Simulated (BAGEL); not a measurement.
# AlCl3F− (SMILES [F][Al-]([Cl])([Cl])[Cl]) at B3LYP/6-31G(d) (density fitting with qzvpp-jkfit, spherical functions)

Aim: the energy change on altering one bond length of AlCl3F− at B3LYP/6-31G* (density fitting with qzvpp-jkfit, spherical functions), from 2 runs. 

The calculation is run with BAGEL 1.2.2.

## 1. Starting point

The species is AlCl3F− (5 atoms), meant as a singlet with charge -1. SMILES: `[F][Al-]([Cl])([Cl])[Cl]`. Geometry: a GFN2-xTB relaxation, a rough one for these elements and not checked as a minimum.

Bond lengths: F1–Al2 1.692 Å, Al2–Cl3 2.110 Å, Al2–Cl4 2.110 Å, Al2–Cl5 2.110 Å. Angles: F1–Al2–Cl3 109.1°, F1–Al2–Cl4 109.2°, F1–Al2–Cl5 109.1°, Cl3–Al2–Cl4 109.9°, Cl3–Al2–Cl5 109.7°, Cl4–Al2–Cl5 109.9°.

## 2. A single-point energy at B3LYP/6-31G(d) (density fitting with qzvpp-jkfit, spherical functions)

The input, input.json:

```json
{ "bagel": [

{
  "title": "molecule",
  "basis": "6-31gs.json",
  "df_basis": "qzvpp-jkfit",
  "angstrom": true,
  "geometry": [
    { "atom": "F", "xyz": [      -0.663180,      -0.084090,       1.637130 ] },
    { "atom": "Al", "xyz": [      -0.029700,      -0.004260,       0.070280 ] },
    { "atom": "Cl", "xyz": [       1.699900,      -1.208570,      -0.037160 ] },
    { "atom": "Cl", "xyz": [      -1.476100,      -0.701090,      -1.299310 ] },
    { "atom": "Cl", "xyz": [       0.469090,       1.998020,      -0.370950 ] }
  ]
},

{
  "title": "ks",
  "xc_func": "b3lyp",
  "charge": -1
},

{
  "title": "print",
  "file": "orbitals.molden",
  "orbitals": true
}

]}
```

The basis set 6-31G* is read from a file made from the Basis Set Exchange's data (not shown).

Launch:

```bash
$ BAGEL_NUM_THREADS=1 BAGEL input.json > input.out
```

Standard output:

```text
* using 1 threads per process

  ===============================================================
  ===============================================================

  *** Geometry ***

  { "atom" : "F", "xyz" : [     -1.253229,     -0.158907,      3.093727 ] },
  { "atom" : "Al", "xyz" : [     -0.056125,     -0.008050,      0.132810 ] },
  { "atom" : "Cl", "xyz" : [      3.212345,     -2.283866,     -0.070222 ] },
  { "atom" : "Cl", "xyz" : [     -2.789425,     -1.324868,     -2.455340 ] },
  { "atom" : "Cl", "xyz" : [      0.886452,      3.775711,     -0.700994 ] },

  Number of auxiliary basis functions:      589

  Since a DF basis is specified, we compute 2- and 3-index integrals:
    o Being stored without compression. Storage requirement is 0.035 GB

  Number of basis functions:       86
  Number of electrons      :       73

    * METHOD: MOLECULE                             0.32

  *** Kohn-Sham DFT ***

    * Removing 9731 points whose weight is below 1.00e-10
    * Grid points: 64799

  === Nuclear Repulsion ===
   413.8748783560

       - DIIS with orbital gradients will be used.

  === KS iteration (b3lyp / 6-31gs.json) ===
      0      -1699.56148652          0.13872176           0.40
      1      -1709.45147389          0.09285937           0.38
      2      -1699.35980554          0.11995823           0.38
      3      -1720.53143029          0.05466518           0.33
      4      -1723.18311929          0.00654610           0.31
      5      -1723.22534628          0.00454762           0.31
      6      -1723.24265052          0.00181808           0.31
      7      -1723.24494317          0.00062138           0.31
      8      -1723.24516484          0.00010239           0.32
      9      -1723.24517298          0.00002536           0.31
     10      -1723.24517336          0.00000358           0.31
     11      -1723.24517337          0.00000060           0.31
     12      -1723.24517337          0.00000035           0.31
     13      -1723.24517337          0.00000006           0.33
     14      -1723.24517337          0.00000002           0.38
     15      -1723.24517337          0.00000001           0.38
    * SCF iteration converged.

    * Permanent dipole moment:
           (   -0.062562,    -0.006613,     0.163999) a.u.

    * METHOD: KS                                   5.67

    * METHOD: PRINT                                0.01

  ===============================================================
```

Wall time 6.3 s (1 thread of Arm Neoverse V2, shared host); peak memory 0.34 GiB.

## 3. The distorted shape, same level

The input, job.json:

```json
{ "bagel": [

{
  "title": "molecule",
  "basis": "6-31gs.json",
  "df_basis": "qzvpp-jkfit",
  "angstrom": true,
  "geometry": [
    { "atom": "F", "xyz": [    0.060041,    0.264335,    2.321945 ] },
    { "atom": "Al", "xyz": [    0.693521,    0.344165,    0.755095 ] },
    { "atom": "Cl", "xyz": [    2.423121,   -0.860145,    0.647655 ] },
    { "atom": "Cl", "xyz": [   -1.476100,   -0.701090,   -1.299310 ] },
    { "atom": "Cl", "xyz": [    1.192311,    2.346445,    0.313865 ] }
  ]
},
{
  "title": "ks",
  "xc_func": "b3lyp",
  "charge": -1
},
{
  "title": "print",
  "file": "orbitals.molden",
  "orbitals": true
}

]}
```

The basis set 6-31G* is read from a file made from the Basis Set Exchange's data (not shown).

Launch:

```bash
$ BAGEL_NUM_THREADS=1 BAGEL job.json > job.out
```

Standard output:

```text
* using 1 threads per process

  ===============================================================
  ===============================================================

  *** Geometry ***

  { "atom" : "F", "xyz" : [      0.113461,      0.499521,      4.387840 ] },
  { "atom" : "Al", "xyz" : [      1.310565,      0.650378,      1.426923 ] },
  { "atom" : "Cl", "xyz" : [      4.579035,     -1.625438,      1.223891 ] },
  { "atom" : "Cl", "xyz" : [     -2.789425,     -1.324868,     -2.455340 ] },
  { "atom" : "Cl", "xyz" : [      2.253141,      4.434138,      0.593119 ] },

  Number of auxiliary basis functions:      589

  Since a DF basis is specified, we compute 2- and 3-index integrals:
    o Being stored without compression. Storage requirement is 0.035 GB

  Number of basis functions:       86
  Number of electrons      :       73

    * METHOD: MOLECULE                             0.31

  *** Kohn-Sham DFT ***

    * Removing 8770 points whose weight is below 1.00e-10
    * Grid points: 65760

  === Nuclear Repulsion ===
   370.9510797672

       - DIIS with orbital gradients will be used.

  === KS iteration (b3lyp / 6-31gs.json) ===
      0      -1690.59983958          0.12923889           0.34
      1      -1602.86154156          0.07715540           0.32
      2      -1481.26545955          0.16845324           0.31
      3      -1694.15461363          0.08896130           0.31
      4      -1698.43435414          0.08035775           0.37
      5      -1700.26424879          0.07796907           0.38
      6      -1700.20623955          0.07795737           0.38
      7      -1599.23731123          0.09120254           0.36
      8      -1703.72849893          0.06205789           0.32
      9      -1714.97126190          0.05104324           0.32
     10      -1722.73501781          0.02507532           0.32
     11      -1707.76292701          0.06686334           0.32
     12      -1714.45832938          0.04216156           0.32
     13      -1722.95787375          0.02088784           0.32
     14      -1723.17626653          0.00264068           0.32
     15      -1723.18347937          0.00127139           0.38
     16      -1723.18496410          0.00026423           0.38
     17      -1723.18507790          0.00005039           0.39
     18      -1723.18508184          0.00002057           0.36
     19      -1723.18508215          0.00000659           0.32
     20      -1723.18508217          0.00000336           0.31
     21      -1723.18508218          0.00000061           0.31
     22      -1723.18508218          0.00000016           0.31
     23      -1723.18508218          0.00000002           0.31
     24      -1723.18508218          0.00000001           0.32
    * SCF iteration converged.

    * Permanent dipole moment:
           (   -1.446546,    -0.655025,    -0.968459) a.u.

    * METHOD: KS                                   8.65

    * METHOD: PRINT                                0.01

  ===============================================================
```

Wall time 9.3 s (1 thread of Arm Neoverse V2, shared host); peak memory 0.34 GiB.

## 4. Summary of results

Level: B3LYP/6-31G* (density fitting with qzvpp-jkfit, spherical functions).

| quantity | value |
| --- | --- |
| first shape: total energy | -1723.24517 Eh |
| first shape: HOMO energy | -3.72 eV |
| first shape: LUMO energy | 5.32 eV |
| first shape: HOMO–LUMO gap (to an unbound level, set by the basis) | 9.04 eV |
| distorted shape: total energy | -1723.18508 Eh |
| distorted shape: HOMO energy | -2.63 eV |
| distorted shape: LUMO energy | 2.07 eV |
| distorted shape: HOMO–LUMO gap (to an unbound level, set by the basis) | 4.70 eV |
| energy change with the Al2–Cl4 bond stretched from 2.110 to 3.166 Å | 1.635 eV |

In words: With the Al2–Cl4 bond stretched from 2.110 to 3.166 Å the energy rises by 1.64 eV (38 kcal/mol). The first shape isn't relaxed at this level, so the change isn't measured from a minimum.
